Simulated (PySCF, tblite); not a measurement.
# C₃H₄F₂SeSi: geometry, infrared bands and NMR shifts

What infrared bands and NMR shifts should C₃H₄F₂SeSi (`C#C[Si@H](F)[Se]CF`) show?

The runs use tblite 0.8.0 and PySCF 2.14.0, with density-fitted response routines of our own; the level of theory stands in each step. All values are computed, except where a source is named. Atoms are numbered from 0 throughout.

### Step 1. The molecule as given

11 atoms, charge 0, multiplicity 1; geometry from: force field or distance geometry start.

Bonds of the start (Å): C0–C1 1.22, C1–Si2 1.80, Si2–F3 1.70, Si2–Se4 2.26, Se4–C5 1.91, C5–F6 1.38, C0–H7 1.07, Si2–H8 1.49, C5–H9 1.10, C5–H10 1.13.

### Step 2. Relaxing the molecule with GFN2-xTB

What the job is given:

```
{"job": {"kind": "relax", "xc": "GFN2-xTB", "basis": "xTB"}, "charge": 0, "multiplicity": 1}
C      2.088200     0.082600     1.827500
C      1.711500    -0.073200     0.674400
Si     1.169200    -0.313200    -1.025500
F      1.502300     1.119700    -1.869300
Se    -0.972000    -1.007600    -1.183200
C     -2.252000    -0.040800    -0.140300
F     -1.815800     0.300900     1.124800
H      2.391500     0.246400     2.838900
H      1.997400    -1.365200    -1.678100
H     -2.696000     0.836600    -0.625600
H     -3.118800    -0.743500     0.030400
```

The run is started by

```sh
$ OMP_NUM_THREADS=1 python probes_run.py task.json out
```

This one command runs all jobs of the session in turn.

Standard output:

```text
step      E/eV     max force
  0    -620.79244    3.222
  1    -620.83440    6.645
  2    -620.99944    1.412
  3    -621.02598    0.364
  4    -621.03549    0.311
  5    -621.04842    0.471
  6    -621.05451    0.332
  7    -621.06305    0.229
  8    -621.06996    0.233
  9    -621.07645    0.239
 10    -621.08209    0.250
 11    -621.08899    0.233
 12    -621.09685    0.290
 13    -621.10420    0.231
 14    -621.10988    0.241
 15    -621.11575    0.255
 16    -621.12402    0.264
 17    -621.13362    0.336
 18    -621.14144    0.258
 19    -621.14656    0.199
 20    -621.15058    0.205
 21    -621.15508    0.246
 22    -621.16079    0.222
 23    -621.16659    0.264
 24    -621.17121    0.266
 25    -621.17498    0.211
 26    -621.17741    0.141
 27    -621.17906    0.151
 28    -621.18124    0.168
 29    -621.18393    0.174
 30    -621.18683    0.191
 31    -621.18946    0.173
 32    -621.19189    0.143
 33    -621.19477    0.162
 34    -621.19804    0.167
 35    -621.20052    0.195
 36    -621.20259    0.141
 37    -621.20436    0.106
 38    -621.20743    0.160
 39    -621.21084    0.165
 40    -621.21354    0.105
 41    -621.21469    0.104
 42    -621.21553    0.093
 43    -621.21699    0.100
 44    -621.21891    0.111
 45    -621.22057    0.099
 46    -621.22138    0.079
 47    -621.22182    0.055
 48    -621.22213    0.051
 49    -621.22255    0.047
 50    -621.22277    0.034
 51    -621.22292    0.029
 52    -621.22302    0.026
 53    -621.22313    0.032
 54    -621.22322    0.024
 55    -621.22329    0.023
 56    -621.22334    0.017
 57    -621.22340    0.023
 58    -621.22348    0.031
 59    -621.22363    0.057
 60    -621.22392    0.088
 61    -621.22441    0.100
 62    -621.22489    0.069
 63    -621.22512    0.027
 64    -621.22519    0.021
 65    -621.22524    0.021
 66    -621.22530    0.028
 67    -621.22540    0.027
 68    -621.22552    0.027
 69    -621.22562    0.031
 70    -621.22571    0.026
 71    -621.22581    0.033
 72    -621.22589    0.026
 73    -621.22595    0.015
 74    -621.22598    0.014
 75    -621.22602    0.017
 76    -621.22607    0.019
 77    -621.22613    0.019
 78    -621.22620    0.021
 79    -621.22626    0.019
 80    -621.22632    0.017
 81    -621.22637    0.019
 82    -621.22641    0.017
 83    -621.22643    0.014
 84    -621.22645    0.013
 85    -621.22647    0.008
```

Relaxation path: (not every step is listed)

```
step  energy from step 0 (eV)  largest force (eV/Å)
   0                   0.0000                3.2224
   1                  -0.0420                6.6451
   2                  -0.2070                1.4123
   3                  -0.2335                0.3644
   4                  -0.2430                0.3106
   5                  -0.2560                0.4713
   6                  -0.2621                0.3316
   7                  -0.2706                0.2293
   8                  -0.2775                0.2335
  15                  -0.3233                0.2548
  22                  -0.3683                0.2222
  29                  -0.3915                0.1738
  36                  -0.4101                0.1409
  43                  -0.4245                0.1005
  50                  -0.4303                0.0336
  57                  -0.4310                0.0232
  64                  -0.4327                0.0206
  71                  -0.4334                0.0328
  78                  -0.4338                0.0211
  80                  -0.4339                0.0175
  81                  -0.4339                0.0193
  82                  -0.4340                0.0171
  83                  -0.4340                0.0141
  84                  -0.4340                0.0127
  85                  -0.4340                0.0081
```

Close pairs (by a distance rule), those that changed most:

```
   bond  before (Å)  after (Å)  change (Å)
 Si2–F3       1.696      1.612      -0.084
 Se4–C5       1.913      1.966      +0.053
 Si2–H8       1.489      1.447      -0.042
 C1–Si2       1.800      1.842      +0.042
Si2–Se4       2.257      2.294      +0.037
 C5–H10       1.129      1.093      -0.036
  C5–F6       1.381      1.356      -0.025
  C0–C1       1.223      1.203      -0.021
```

The final coordinates are the input of the step that follows.

### Step 3. Vibrational analysis with GFN2-xTB

What the job is given:

```
{"job": {"kind": "ir", "xc": "GFN2-xTB", "basis": "xTB"}, "charge": 0, "multiplicity": 1}
C      1.953977     0.122757     1.837281
C      1.641831    -0.064690     0.691209
Si     1.037487    -0.391385    -1.018328
F      0.757350     1.050608    -1.682176
Se    -0.980578    -1.481835    -0.997205
C     -2.018910    -0.051508    -0.135516
F     -1.684304     0.070760     1.172490
H      2.244394     0.299474     2.833241
H      1.946656    -1.093209    -1.898965
H     -1.815883     0.901328    -0.631547
H     -3.076595    -0.319711    -0.196447
```

Standard output:

```text
mode    cm-1     km/mol
  1      20.6      1.54
  2      51.3      2.14
  3      82.7      1.65
  4     112.5     10.63
  5     147.6      8.27
  6     185.3      2.85
  7     260.6     12.91
  8     282.9     17.64
  9     300.8     18.66
 10     358.4     69.62
 11     560.7      4.44
 12     584.7     75.30
 13     611.8    204.27
 14     683.2     58.87
 15     688.6     39.16
 16     696.8    182.97
 17     813.8    229.22
 18     837.7      2.79
 19    1033.8    143.40
 20    1182.7      9.48
 21    1229.3     52.19
 22    1395.4      0.30
 23    2205.4     54.84
 24    2377.4    205.41
 25    2942.1     11.82
 26    2956.1      9.02
 27    3358.4      1.72
```

Which atoms move in the most intense modes:

```
cm⁻¹  km/mol                                atoms
 358    69.6                   Si2 65 %, Se4 17 %
 585    75.3                              H8 86 %
 612   204.3                              H8 87 %
 683    58.9                     H7 77 %, C0 16 %
 697   183.0  Si2 41 %, C0 23 %, C1 15 %, H7 12 %
 814   229.2                    F3 51 %, Si2 45 %
1034   143.4                     C5 55 %, F6 41 %
2377   205.4                              H8 97 %
```

### Step 4. NMR shieldings: PBE0/pcSseg-1

The job, as its differences from that of step 3:

```diff
@@ -1,2 +1,2 @@
-{"job": {"kind": "ir", "xc": "GFN2-xTB", "basis": "xTB"}, "charge": 0, "multiplicity": 1}
+{"job": {"kind": "nmr", "xc": "PBE0", "basis": "pcSseg-1"}, "charge": 0, "multiplicity": 1}
 C      1.953977     0.122757     1.837281
```

With the program's defaults for keys left out, this is: GIAO PBE0/pcSseg-1 NMR shielding, non-relativistic, gas phase.

Standard output:

```text
coarse grid: 49776 points
cycle   1  E = -3006.3288715176  dE = -2.757e-01  |g| = 9.750e-01  |ddm| = 3.297e+00
cycle   2  E = -3006.2452435775  dE =  8.363e-02  |g| = 1.132e+00  |ddm| = 1.292e+00
cycle   3  E = -3006.4296173684  dE = -1.844e-01  |g| = 2.106e-01  |ddm| = 8.286e-01
cycle   4  E = -3006.4356780295  dE = -6.061e-03  |g| = 4.408e-02  |ddm| = 1.574e-01
cycle   5  E = -3006.4360506417  dE = -3.726e-04  |g| = 1.235e-02  |ddm| = 4.912e-02
cycle   6  E = -3006.4360762918  dE = -2.565e-05  |g| = 5.477e-03  |ddm| = 1.121e-02
cycle   7  E = -3006.4360826078  dE = -6.316e-06  |g| = 2.058e-03  |ddm| = 4.731e-03
final grid: 103320 points
cycle   8  E = -3006.4361281619  dE =  3.952e-06  |g| = 4.422e-03  |ddm| = 4.522e-03
cycle   9  E = -3006.4361065405  dE =  2.162e-05  |g| = 1.017e-02  |ddm| = 9.368e-03
cycle  10  E = -3006.4361331616  dE = -2.662e-05  |g| = 3.831e-04  |ddm| = 6.491e-03
cycle  11  E = -3006.4361331893  dE = -2.769e-08  |g| = 4.815e-05  |ddm| = 3.254e-04
cycle  12  E = -3006.4361331897  dE = -3.579e-10  |g| = 6.847e-06  |ddm| = 3.469e-05
converged SCF energy = -3006.4361331897

GIAO shielding tensors (ppm)
atom      isotropic    diamagn.    paramagn.     s11        s22        s33       span
  0 C       78.918     259.720    -180.801     -2.126      6.362    232.519    234.645
  1 C       99.689     261.612    -161.922      1.191      7.457    290.420    289.229
  2 Si     355.158     877.032    -521.874    295.055    367.476    402.943    107.888
  3 F      352.988     469.631    -116.643    293.824    369.284    395.856    102.032
  4 Se    1675.279    3002.148   -1326.869   1240.328   1666.847   2118.663    878.335
  5 C       97.838     241.136    -143.298     39.435     91.302    162.776    123.341
  6 F      383.559     476.959     -93.400    329.717    349.980    470.979    141.261
  7 H       29.312      32.638      -3.326     24.408     24.891     38.637     14.229
  8 H       25.966      26.229      -0.263     22.634     23.021     32.242      9.608
  9 H       25.107      28.959      -3.852     19.578     25.261     30.481     10.903
 10 H       25.632      27.467      -1.835     19.071     25.972     31.855     12.784
```

Wall time 32 s (1 thread of Arm Neoverse V1, shared host); peak memory 0.84 GiB.

The references, computed at this level on geometries of the same kind, shield at (ppm): 1H TMS 31.72, 13C TMS 186.9, 29Si TMS 349.2, 19F CFCl3 170.9, 77Se Me2Se 1758. Their shielding less the atom's gives the shift. The references are single molecules in the gas phase, so shifts against H2O, NH3, PH3, H3PO4 or CFCl3 are not on the usual liquid scales and can be off by tens of ppm.

```
atoms                                environment  σ (ppm)  δ (ppm)
   C0                     terminal alkyne carbon     78.9    108.0
   C5                 sp3 CH2 bonded to F and Se     97.8     89.1
   C1                              alkyne carbon     99.7     87.2
   H9  hydrogen on an sp3 CH2 bonded to F and Se    25.11     6.61
  H10  hydrogen on an sp3 CH2 bonded to F and Se    25.63     6.08
   H8   hydrogen on a silicon bonded to C, F, Se    25.97     5.75
   H7       hydrogen on a terminal alkyne carbon    29.31     2.41
  Si2              silicon bonded to C, F, Se, H    355.2     -6.0
   F3                      fluorine bonded to Si    353.0   -182.0
   F6                  fluorine on an sp3 carbon    383.6   -212.6
  Se4                   selenium bonded to C, Si     1675       83
```

Charges from the same density, by scheme (e):

```
atoms  Mulliken    IAO  Hirshfeld  ESP fit
   C0     -0.13  -0.15      -0.06    -0.40
   C1     -0.21  -0.36      -0.16     0.01
  Si2      1.05   1.09       0.41     0.35
   F3     -0.41  -0.53      -0.20    -0.23
  Se4     -0.38  -0.11      -0.05    -0.15
   C5      0.09  -0.07       0.01    -0.24
   F6     -0.30  -0.30      -0.11    -0.12
```

Mayer bond orders: C0–C1 2.54, C1–Si2 0.93, Si2–F3 0.93, Si2–Se4 0.94, Se4–C5 1.02, C5–F6 0.91.

### Step 5. Outcome

```
                                 quantity                       value
strongest single infrared mode (GFN2-xTB)        814 cm⁻¹, 229 km/mol
             zero-point energy (GFN2-xTB)               37.1 kcal/mol
   13C shifts against TMS (PBE0/pcSseg-1)       108.0, 89.1, 87.2 ppm
    1H shifts against TMS (PBE0/pcSseg-1)  6.61, 6.08, 5.75, 2.41 ppm
  29Si shifts against TMS (PBE0/pcSseg-1)                    -6.0 ppm
 19F shifts against CFCl3 (PBE0/pcSseg-1)          -182.0, -212.6 ppm
77Se shifts against Me2Se (PBE0/pcSseg-1)                      83 ppm
```

**Reading.** The optimisation took 85 steps and gained 0.434 eV; among the close pairs (by a distance rule), Si2–F3 changed most, from 1.696 to 1.612 Å. All 27 modes are real, so the xTB geometry is a minimum. The strongest single mode, at 814 cm⁻¹, moves mainly F3 and Si2. Unscaled tight-binding wavenumbers are off by several per cent, some by more. Its intensities can rank the bands wrongly. At PBE0/pcSseg-1: The widest tensor belongs to Se4: span 878 ppm, with a paramagnetic part of -1327 ppm. Spin-orbit coupling is left out, which matters for shieldings and couplings at and beside the heavy atoms.
